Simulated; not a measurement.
# V11CoSi4: levels at named points, part 2 of 2

Aim: the gap, band edges and levels at named points of V11CoSi4.

DFT PBE, scalar-relativistic, plane waves, PAW. The steps go on from the part before.

## 3. Full relaxation

Contents of input.yaml:

```yaml
crystal:
  lattice:
    - [-4.69431308, 4.69431308, 0.0]
    - [0.0, 4.69431308, -4.69431308]
    - [-4.69431308, 0.0, -4.69431308]
  atoms:
    - { symbol: Co, position: [0.625, 0.375, 0.125] }
    - { symbol: V, position: [0.125, 0.875, 0.625] }
    - { symbol: V, position: [0.625, 0.125, 0.875] }
    - { symbol: V, position: [0.125, 0.625, 0.375] }
    - { symbol: V, position: [0.375, 0.625, 0.875] }
    - { symbol: V, position: [0.875, 0.125, 0.375] }
    - { symbol: V, position: [0.375, 0.875, 0.125] }
    - { symbol: V, position: [0.875, 0.375, 0.625] }
    - { symbol: V, position: [0.125, 0.375, 0.875] }
    - { symbol: V, position: [0.625, 0.875, 0.375] }
    - { symbol: V, position: [0.875, 0.625, 0.125] }
    - { symbol: V, position: [0.375, 0.125, 0.625] }
    - { symbol: Si, position: [0.5, 0.5, 0.5] }
    - { symbol: Si, position: [0.0, 0.0, 0.0] }
    - { symbol: Si, position: [0.75, 0.75, 0.75] }
    - { symbol: Si, position: [0.25, 0.25, 0.25] }
basis:
  ecutwfc: 420
kpoints:
  mp_grid: { grid: [8, 8, 8] }
hamiltonian:
  xc: pbe
scf:
  occupations: { method: gaussian, width: 0.1 }
output:
  forces: true
  stress: true
  eigenvalues: true
  write_density: true
  write_potential: true
  elf: true
  volumetric_format: npy
relax:
  adjacent_minimum: "off"
  f_tol: 0.005
  max_steps: 80
  cell: { stress_tol: 0.05 }
```

The run is started by

```sh
dft run input.yaml --threads 4 --pin off --max-ram 10240MiB --backend cpu --events-out ev --progress --plain --runs-dir out
```

The program printed:

```text
Warning: RAYON_NUM_THREADS=4 ignored (pool sized by the plan → 4); use --threads N
Engine: dft, x86_64-unknown-linux-gnu
Pseudopotentials: kind: paw
Pseudopotential: Co, paw, valence charge 17, recommended cutoff 420 eV (normal), Co.paw
Pseudopotential: V, paw, valence charge 13, recommended cutoff 420 eV (normal), V.paw
Pseudopotential: Si, paw, valence charge 4, recommended cutoff 420 eV (normal), Si.paw
Functional definition: PBE
  parameter kappa = 0.804
  parameter beta = 0.06672455060314922
  exchange = pbe_x(kappa = kappa, mu = beta*pi^2/3)
  correlation = pbe_c(beta = beta)
Crystal: 16 atoms, lattice volume = 206.893 Å³
Basis set: ecut = 420 eV, 4015 PW (Γ), exchange–correlation on 90×90×90 points (8 copies of the dense FFT grid, shifted against one another)
Bands: 106, of which v1, the nominal top of the filled ones, is band 88 counted from 1 (87 counted from 0)
Symmetry: 8 space group operations
Space group: I-42m (ITA 121), of the structure as read, at distance tolerance 5.9e-5 Å
k-points: 59 of 512 (time reversal used)
Non-local potential: Co, projectors of the file, l = 0: 3, l = 1: 2, l = 2: 3, l = 3: 1
Non-local potential: V, projectors of the file, l = 0: 3, l = 1: 2, l = 2: 3, l = 3: 1
Non-local potential: Si, projectors of the file, l = 0: 2, l = 1: 2, l = 2: 2
PAW form: soft (Blöchl's): semilocal exchange-correlation on the pseudo side does not see the compensation charge
PAW one-centre angular grid: Co, 590 points (default); XC on 64 Gauss nodes
PAW one-centre angular grid: V, 590 points (default); XC on 64 Gauss nodes
PAW one-centre angular grid: Si, 110 points (default); XC on 64 Gauss nodes
Initial density: superposition of atomic densities (neutral atoms: chi_scale 0, normalization atom), corrected by the library's trained network
Initial wavefunctions: pseudopotential atomic-orbital guess
Functional: x = pbe(κ = 0.804, μ = 0.2195149727645171), c = pbe(β = 0.06672455060314922)
SCF iter   1: F=—  HF=-39713.829055 eV  |F-HF|=—  |Δ(HF+E_count)|=         —  Δρ=2.90e-2  dr2=2.00e0  ethr=1.77e-3  ⟨swp⟩=7.7  Hψ=23293  notcnv=0
preconditioner: auto → Kerker (q_TF=auto, 2.656 Å⁻¹)  [metal: Δε(μ)=0.005 eV  Ē_g=4.067 eV  σ=0.100 eV  W_gap=0.03  n_scr=58 (ndim 8)  ℏωp=23.1 eV  f_vac=0.000  D(μ)=9.79/eV (n_scr^D=88)]
SCF iter   2: F=—  HF=-39713.763265 eV  |F-HF|=—  |Δ(HF+E_count)|=   6.58e-2  Δρ=1.33e-2  dr2=4.94e-1  ethr=1.14e-3  ⟨swp⟩=2.0  Hψ=7514  notcnv=0  defer=24
SCF iter   3: F=—  HF=-39713.740496 eV  |F-HF|=—  |Δ(HF+E_count)|=   2.28e-2  Δρ=1.62e-3  dr2=1.45e-2  ethr=2.81e-4  ⟨swp⟩=1.1  Hψ=5730  notcnv=0  defer=35
SCF iter   4: F=—  HF=-39713.739871 eV  |F-HF|=—  |Δ(HF+E_count)|=   6.25e-4  Δρ=5.09e-4  dr2=8.09e-4  ethr=8.24e-6  ⟨swp⟩=2.0  Hψ=7802  notcnv=0  defer=35
SCF iter   5: F=—  HF=-39713.739722 eV  |F-HF|=—  |Δ(HF+E_count)|=   1.48e-4  Δρ=3.52e-4  dr2=2.00e-4  ethr=4.60e-7  ⟨swp⟩=2.0  Hψ=10925  notcnv=0  defer=35
SCF iter   6: F=—  HF=-39713.739673 eV  |F-HF|=—  |Δ(HF+E_count)|=   4.90e-5  Δρ=1.02e-4  dr2=2.90e-5  ethr=1.14e-7  ⟨swp⟩=2.0  Hψ=7767  notcnv=0  defer=35
SCF iter   7: F=—  HF=-39713.739596 eV  |F-HF|=—  |Δ(HF+E_count)|=   7.74e-5  Δρ=3.77e-5  dr2=3.56e-6  ethr=1.65e-8  ⟨swp⟩=1.6  Hψ=6341  notcnv=0  defer=70
SCF iter   8: F=—  HF=-39713.739596 eV  |F-HF|=—  |Δ(HF+E_count)|=   2.47e-7  Δρ=1.25e-5  dr2=2.92e-7  ethr=2.02e-9  ⟨swp⟩=2.0  Hψ=7487  notcnv=0  defer=71
SCF iter   9: F=-39713.739596 eV  HF=-39713.739596 eV  |F-HF|=2.00e-8  |Δ(HF+E_count)|=   2.19e-8  Δρ=3.11e-6  dr2=2.62e-8  ethr=5.68e-11  ⟨swp⟩=13.9  Hψ=39852  notcnv=0
SCF 1 converged in 9 iterations: F = -39713.739596 eV  dr2 = 2.62e-8
relax step   1: F+E_penalty+E_count = -39713.73959573 eV  Δ(F+E_penalty+E_count) = +0.000e0 eV  max|allowed force component| = 2.212e-1 eV/Å  Δτ_max = 0.0000 Å  P = -3.157 GPa  Ω = 206.893 Å³  (9 SCF iters, dr2 threshold 1.00e-7 eV, accepted)
[... 14 lines left out ...]
relax step   2: F+E_penalty+E_count = -39713.79560442 eV  Δ(F+E_penalty+E_count) = -5.601e-2 eV  max|allowed force component| = 6.367e-2 eV/Å  Δτ_max = 0.0133 Å  P = -0.012 GPa  Ω = 203.526 Å³  energy of the carried Pulay correction = +1.849e-3 eV  (7 SCF iters, dr2 threshold 1.60e-6 eV, accepted)
[... 12 lines left out ...]
relax step   3: F+E_penalty+E_count = -39713.79763797 eV  Δ(F+E_penalty+E_count) = -2.034e-3 eV  max|allowed force component| = 1.776e-2 eV/Å  Δτ_max = 0.0054 Å  P = +0.049 GPa  Ω = 203.455 Å³  energy of the carried Pulay correction = +1.888e-3 eV  (6 SCF iters, dr2 threshold 7.78e-7 eV, accepted)
[... 11 lines left out ...]
relax step   4: F+E_penalty+E_count = -39713.79767439 eV  Δ(F+E_penalty+E_count) = -3.642e-5 eV  max|allowed force component| = 2.074e-3 eV/Å  Δτ_max = 0.0018 Å  P = +0.000 GPa  Ω = 203.499 Å³  energy of the carried Pulay correction = +1.864e-3 eV  (6 SCF iters, dr2 threshold 2.42e-8 eV, accepted)
[... 12 lines left out ...]
relax step   5: F+E_penalty+E_count = -39713.79590404 eV  Δ(F+E_penalty+E_count) = +1.770e-3 eV  max|allowed force component| = 2.064e-3 eV/Å  Δτ_max = 0.0000 Å  P = -0.002 GPa  Ω = 203.499 Å³  stress off target by 6.22e-3 GPa  SCF on the basis re-selected at this cell (its energy is not comparable with the rows above)  (7 SCF iters)
basis re-selected at this cell: Δ(F+E_penalty+E_count) = +1.770e-3 eV, ΔP = -0.002 GPa vs the last step (what re-selecting the basis moved, of the pressure what is left beyond the Pulay correction that the steps carried, after the strain that the cell walked since its last selection, with what the two solves' SCF thresholds leave and, on support functions, any second-order correction that the steps lacked; it is no measure of the basis error at this ecutwfc). This SCF's stress stands 6.22e-3 GPa from its target on what of the cell is left free (relax.cell.stress_tol is 5.00e-2 GPa) and its largest allowed force component is 2.06e-3 eV/Å (relax.f_tol is 5.00e-3 eV/Å): within both
SCF converged after 7 iterations
Free energy (F): -39713.795904 eV
Harris-Foulkes:  -39713.795904 eV  (|F-HF|=7.28e-12)
Internal energy: -39713.742841 eV  (E = F + TS)
E sigma→0 (E₀):  -39713.769373 eV
Entropy (-TS):   -0.053063 eV (-3.316 meV/atom)
Fermi energy:    16.117150 eV
--- Per-component energies (eV) ---
  E_band       = -1800.889534
  E_kinetic    = 4344.249164
  E_local      = -14771.642694  (includes V_loc(G=0)·N_el)
  E_nonlocal   = 51.519489
  E_hartree    = 6742.445703
  E_xc         = -1827.761601
  E_vxc        = -2229.216845  (∫ρ·V_xc dr)
  E_paw        = -15810.277652  (= ΣΔE_a)
  E_vpaw       = -2680.692796  (= ΣTr[D̂ρ^β])
  E_aug_tail   = 0.002914  (compensation charges beyond the density's cutoff)
  E_ewald      = -18442.278165
  E_smearing   = -0.053063  (= −TS)
  E_closure    = -0.000000  (closes the sum)
  Σ components = -39713.795904   (vs F -39713.795904, Δ=0.00e0)
--- Forces (eV/Å), atoms counted from 1 ---
  atom   1  Co     0.00000000     0.00000000     0.00000000
  atom   2  V      0.00000000     0.00000000     0.00000000
  atom   3  V      0.00053755    -0.00021478     0.00023829
  atom   4  V      0.00053755    -0.00021478    -0.00023829
  atom   5  V     -0.00206440    -0.00000000     0.00000000
  atom   6  V      0.00206440    -0.00000000    -0.00000000
  atom   7  V      0.00053755     0.00021478    -0.00023829
  atom   8  V      0.00053755     0.00021478     0.00023829
  atom   9  V     -0.00053755     0.00023829     0.00021478
  atom  10  V     -0.00053755    -0.00023829     0.00021478
  atom  11  V     -0.00053755     0.00023829    -0.00021478
  atom  12  V     -0.00053755    -0.00023829    -0.00021478
  atom  13  Si     0.00039684    -0.00000000    -0.00024355
  atom  14  Si     0.00039684    -0.00000000     0.00024355
  atom  15  Si    -0.00039684     0.00024355     0.00000000
  atom  16  Si    -0.00039684    -0.00024355    -0.00000000
  max |Σ_I F_I| component: 1.50e-17 eV/Å
--- Stress (GPa, compression-positive) ---
        0.006180      -0.000000       0.000000
       -0.000000      -0.006222       0.000000
        0.000000       0.000000      -0.006222
  P = ⅓ Tr σ = -0.0021 GPa (-0.021 kbar)
--- Band table (eV; the first three rows and the last of 59) ---
  k-point 0: bands = ["-78.9284", "-47.7189", "-47.6509", "-47.6195", "-47.6009", "-47.5479", "-47.5474", "-47.5459", "-47.5459", "-47.4122", "-47.4122", "-47.3575", "-42.3684", "-42.1259", "-42.1259", "-22.2768", "-22.2055", "-21.9840", "-21.6618", "-21.6485", "-21.6185", "-21.6185", "-21.5910", "-21.5772", "-21.5772", "-21.5434", "-21.5419", "-21.5419", "-21.4034", "-21.3834", "-21.3594", "-21.3470", "-21.3470", "-21.3374", "-21.3296", "-21.3259", "-21.3259", "-21.3228", "-21.3068", "-21.3068", "-21.2874", "-21.2874", "-21.2525", "-21.1861", "-21.1861", "-20.9296", "-20.7304", "-20.7304", "5.9512", "8.1632", "8.1632", "8.3072", "11.7220", "12.0540", "12.0896", "12.0896", "12.1182", "12.1653", "12.3210", "12.3240", "12.3240", "12.8169", "12.8169", "12.8175", "13.1141", "13.3660", "13.8476", "13.8476", "13.9785", "14.0734", "14.3584", "14.4756", "14.6059", "14.6059", "14.8262", "14.8274", "14.8687", "15.1306", "15.1921", "15.3691", "15.3691", "15.5365", "15.5365", "15.7637", "15.7926", "15.9640", "15.9640", "15.9680", "16.0490", "16.1097", "16.1246", "16.1246", "17.1031", "17.2879", "17.3056", "17.3056", "17.7785", "18.1255", "18.1255", "18.1377", "18.1557", "18.3133", "18.3133", "18.4097", "18.5963", "18.6154"]
[... 3 lines left out ...]
--- Relaxed structure (4 steps of the walk, 4 accepted, 1 SCFs on fresh bases) ---
  F+E_penalty+E_count = -39713.79590404 eV   max|allowed force component| = 2.064e-3 eV/Å   (the final SCF, on the basis selected at the relaxed cell)
  cell:  # Å, volume = 203.4994 Å³
    - [-4.695308172835144, 4.65515942870417, 0.0]
    - [3.8215290246716924e-34, 4.65515942870417, -4.65515942870417]
    - [-4.695308172835144, -3.8215290246716924e-34, -4.65515942870417]
  atoms:
    - { symbol: Co, position: [0.625, 0.3749999999999999, 0.12500000000000008] }
    - { symbol: V, position: [0.1250000000000001, 0.8749999999999998, 0.625] }
    - { symbol: V, position: [0.6255279354886016, 0.12425902943029254, 0.8742874927410323] }
    - { symbol: V, position: [0.12407445765992686, 0.6257125072589673, 0.3757409705697076] }
    - { symbol: V, position: [0.3738541119760336, 0.6261458880239663, 0.8738541119760335] }
    - { symbol: V, position: [0.8761458880239663, 0.12385411197603349, 0.3761458880239664] }
    - { symbol: V, position: [0.37428749274103257, 0.875925542340073, 0.12552793548860197] }
    - { symbol: V, position: [0.8757409705697072, 0.3744720645113982, 0.6240744576599266] }
    - { symbol: V, position: [0.12592554234007336, 0.3755279354886017, 0.8742590294302923] }
    - { symbol: V, position: [0.6244720645113981, 0.8740744576599265, 0.37571250725896743] }
    - { symbol: V, position: [0.8757125072589673, 0.6257409705697073, 0.12447206451139825] }
    - { symbol: V, position: [0.37425902943029243, 0.12428749274103235, 0.6259255423400732] }
    - { symbol: Si, position: [0.5021412983813329, 0.49785870161866697, 0.5019693364928104] }
    - { symbol: Si, position: [0.0019693364928104504, -0.0019693364928104504, 0.002141298381333001] }
    - { symbol: Si, position: [0.7478587016186667, 0.7519693364928102, 0.7480306635071896] }
    - { symbol: Si, position: [0.24803066350718952, 0.2521412983813329, 0.24785870161866702] }
```

Wall time 2.2 min (4 threads of Intel Xeon 6975P-C (Granite Rapids), shared host); peak memory 1.4 GiB.

The steps of the relaxation:

```
step  energy from step 1 (eV/cell)  largest force component (eV/Å)  pressure (GPa)  volume (Å³)
   1                        0.0000                          0.2212           -3.16       206.89
   2                       -0.0560                          0.0637           -0.01       203.53
   3                       -0.0580                          0.0178            0.05       203.46
   4                       -0.0581                          0.0021            0.00       203.50
   5                       -0.0563                          0.0021            0.00       203.50
```

Step 1 is the start. Step 5 repeats the geometry before it on a plane-wave basis chosen anew for that cell, so its energy need not be comparable with the rows above.

Lengths and angles in the start's conventional setting:

|  | before | after | change |
| --- | --- | --- | --- |
| a (Å) | 6.639 | 6.583 | -0.8 % |
| b (Å) | 6.639 | 6.583 | -0.8 % |
| c (Å) | 9.389 | 9.391 | 0.0 % |
| volume (Å³/atom) | 12.93 | 12.72 | -1.6 % |
| shortest distance (Å) | 2.347 | 2.326 | -0.9 % |
| space group (0.01 Å) | I-42m | I-42m | same |

The run keeps the 8 symmetry operations of the start, so it could not have lowered the symmetry.

Axes a, b and c in the maps are those of this run's conventional cell (a, b, c = 6.583, 6.583, 9.391 Å).

Density in a lattice plane of the grid's cell (edges 6.58 and 6.58 Å, at 0.000 of the third edge), which holds V and Si.

Ten even steps from '0' (0.05 e/Å³) to '9' (14.65 e/Å³):
```
000000000000013421000000
000000000000027972000000
000000000000027972000000
000000000000013431000000
000000000000000000000000
000000000000000000013431
000000000000000000027972
000000000000000000027972
000000000000000000012431
000000000000000000000000
013431000000000000000000
027972000000000000000000
027972000000000000000000
012431000000000000000000
000000000000000000000000
000000013321000000000000
000000027972000000000000
000000027972000000000000
000000013431000000000000
000000000000000000000000
```
Columns run along the first of these edges and rows up along the second, over one cell in 24 and 20 even steps from the bottom left corner. Atoms in the plane (fractional): V at (0.13, 0.38), V at (0.62, 0.87), V at (0.88, 0.63), V at (0.37, 0.12), Si at (0.50, 0.50), Si at (1.00, 0.00).

ELF in the same plane.

Ten even steps from ' ' (0.11) to '@' (0.75):
```
::::++%%%%##++--::::::::::++%%%%%%==  ..**%%++::
++**%%%%##**++++****++::::%%@@@@@@%%::  ++@@%%**
%%@@%%##++----==++**++..::%%@@@@@@%%::..==####%%
++####++--::::::--++++::  ==%%@@%%++::::::....--
..==**==--::..::--==**==..  ..::::::..::::::..  
  ::++++--::::::--++####++--....::::::++%%@@%%==
::..++**++==----++##%%@@%%%%##**==..::%%@@@@@@%%
::::++****++++**##%%%%**++**%%@@++  ::%%@@@@@@%%
::::::::::--++##%%%%++::::::++%%**..  ==%%@@%%++
::::::::..  ..==%%%%--::**::--####==    ..::::::
::++%%@@%%==  ..**%%++::::::++%%%%**--::....::::
::%%@@@@@@%%::  ++%%%%**++**%%%%##++========--..
..##@@@@@@%%::..==##%%%%%%%%%%**==------==++==  
  ==%%@@%%++::::::....--++****==--::::::--====..
    ..::::::..::::::..    --====--::::::--====--
++--....::::::++%%@@%%==  ..====--::::::--==****
%%%%%%##==..::%%@@@@@@##..  ==++==------==**%%%%
++**%%%%++  ::%%@@@@@@%%::..--========++##%%%%**
::::++%%**..  ==%%@@%%++::::::....::--**%%%%++::
**::--%%%%++..  ..::::::::::::::..    ==####--::
```
Columns run along the first of these edges and rows up along the second, over one cell in 24 and 20 even steps from the bottom left corner. Atoms in the plane (fractional): V at (0.13, 0.38), V at (0.62, 0.87), V at (0.88, 0.63), V at (0.37, 0.12), Si at (0.50, 0.50), Si at (1.00, 0.00).

Both are smooth fields of the valence electrons: close to the nuclei they are not physical.

Maxima of ELF outside the ion cores: 0.72 beside Si, off the lines to its neighbours, 0.9 Å from Si; 0.72 on the Si–V line, 1.0 Å from Si; 0.72 in the shell around Si, 0.9 Å from Si.

## 4. The run at PBE

Contents of input.yaml:

```yaml
crystal:
  lattice:
    - [-4.6953081728, 4.6551594287, 0.0]
    - [0.0, 4.6551594287, -4.6551594287]
    - [-4.6953081728, 0.0, -4.6551594287]
  atoms:
    - { symbol: Co, position: [0.625, 0.375, 0.125] }
    - { symbol: V, position: [0.125, 0.875, 0.625] }
    - { symbol: V, position: [0.6255279355, 0.1242590294, 0.8742874927] }
    - { symbol: V, position: [0.1240744577, 0.6257125073, 0.3757409706] }
    - { symbol: V, position: [0.373854112, 0.626145888, 0.873854112] }
    - { symbol: V, position: [0.876145888, 0.123854112, 0.376145888] }
    - { symbol: V, position: [0.3742874927, 0.8759255423, 0.1255279355] }
    - { symbol: V, position: [0.8757409706, 0.3744720645, 0.6240744577] }
    - { symbol: V, position: [0.1259255423, 0.3755279355, 0.8742590294] }
    - { symbol: V, position: [0.6244720645, 0.8740744577, 0.3757125073] }
    - { symbol: V, position: [0.8757125073, 0.6257409706, 0.1244720645] }
    - { symbol: V, position: [0.3742590294, 0.1242874927, 0.6259255423] }
    - { symbol: Si, position: [0.5021412984, 0.4978587016, 0.5019693365] }
    - { symbol: Si, position: [0.0019693365, -0.0019693365, 0.0021412984] }
    - { symbol: Si, position: [0.7478587016, 0.7519693365, 0.7480306635] }
    - { symbol: Si, position: [0.2480306635, 0.2521412984, 0.2478587016] }
basis:
  ecutwfc: 420
kpoints:
  mp_grid: { grid: [8, 8, 8] }
  band_path:
    path: [[0.0, 0.0, 0.0], [-0.5, 0.0, -0.5], [0.0, 0.0, 0.125]]
    npoints: 1
hamiltonian:
  xc: pbe
scf:
  occupations: { method: gaussian, width: 0.1 }
  n_extra_bands: 11
output:
  forces: true
  stress: true
  eigenvalues: true
```

The run is started by

```sh
dft run input.yaml --threads 4 --pin off --max-ram 10240MiB --backend cpu --events-out ev --progress --plain --runs-dir out
```

The program printed, shortened:

```text
Warning: RAYON_NUM_THREADS=4 ignored (pool sized by the plan → 4); use --threads N
scf.n_extra_bands = 11 over 88 filled bands (N_el = 176.0): the run solves 99 bands
[...]
[... 5 set-up lines as earlier in the session ...]
[...]
Crystal: 16 atoms, lattice volume = 203.499 Å³
Basis set: ecut = 420 eV, 3911 PW (Γ), exchange–correlation on 90×90×90 points (8 copies of the dense FFT grid, shifted against one another)
Bands: 99, of which v1, the nominal top of the filled ones, is band 88 counted from 1 (87 counted from 0)
[... 2 set-up lines as earlier in the session ...]
[...]
NSCF: frozen V_eff on 3 k-points
SCF converged after 9 iterations
Free energy (F): -39713.795904 eV
[...]
E sigma→0 (E₀):  -39713.769372 eV
Entropy (-TS):   -0.053064 eV (-3.316 meV/atom)
Fermi energy:    16.117150 eV
[...]
--- Forces (eV/Å), atoms counted from 1 ---
  atom   1  Co     0.00000000    -0.00000000     0.00000000
  atom   2  V      0.00000000    -0.00000000     0.00000000
  atom   3  V      0.00056353    -0.00020707     0.00023208
  atom   4  V      0.00056353    -0.00020707    -0.00023208
  atom   5  V     -0.00210413     0.00000000     0.00000000
  atom   6  V      0.00210413     0.00000000    -0.00000000
  atom   7  V      0.00056353     0.00020707    -0.00023208
  atom   8  V      0.00056353     0.00020707     0.00023208
[...]
--- Stress (GPa, compression-positive) ---
        0.006225       0.000000       0.000000
        0.000000      -0.006065       0.000000
        0.000000       0.000000      -0.006065
  P = ⅓ Tr σ = -0.0020 GPa (-0.020 kbar)
--- Band table (eV; the first three rows and the last of 59) ---
[...]
```

Wall time 27 s (4 threads of Intel Xeon 6975P-C (Granite Rapids), shared host); peak memory 1.3 GiB.

Levels at named points, in eV from the top of the last band filled by count:

| point | band 86 | band 87 | band 88 | band 89 | band 90 | band 91 |
| --- | --- | --- | --- | --- | --- | --- |
| Γ | -0.40 | -0.40 | -0.39 | -0.31 | -0.25 | -0.23 |
| top* | -0.32 | -0.06 | 0.00 | 0.00 | 0.10 | 0.10 |
| bottom* | -0.50 | -0.40 | -0.35 | -0.31 | -0.28 | -0.17 |

* Points where the relaxation's level has its edges, typed into the path; another level's edges can lie beside them.

## 5. All levels side by side

| level | k mesh | gap (eV) | least direct gap (eV) | top at | bottom at | CPU time (s) |
| --- | --- | --- | --- | --- | --- | --- |
| PBE | 8×8×8 | 0.00 | 0.00 | (-0.50, 0.00, -0.50) | (0.00, 0.00, 0.12) | 100 |

Gaps are by band count over the mesh and the named points; a gap of 0 means that the bands overlap or touch.

## 6. Results

What follows sums up all 2 parts. Changes of volume or cell count from the first structure of part 1.

```
                                                               quantity                                                                      value
                                            relaxed cell (conventional)  a = 6.583 Å, b = 6.583 Å, c = 9.391 Å, α = 90.00°, β = 90.00°, γ = 90.00°
                                                   space group (0.01 Å)                                                            I-42m (No. 121)
                                                                 volume                                                              12.72 Å³/atom
formation energy (elements from runs with the same settings, not shown)                                                              -0.49 eV/atom
                                                               gap, PBE                                                                    0.00 eV
```

**Reading.** The relaxed volume is 1.6 % smaller than at the start. At PBE the bands touch or overlap. Spin polarisation is off in the runs that give these values; a magnetic solution could lie lower.
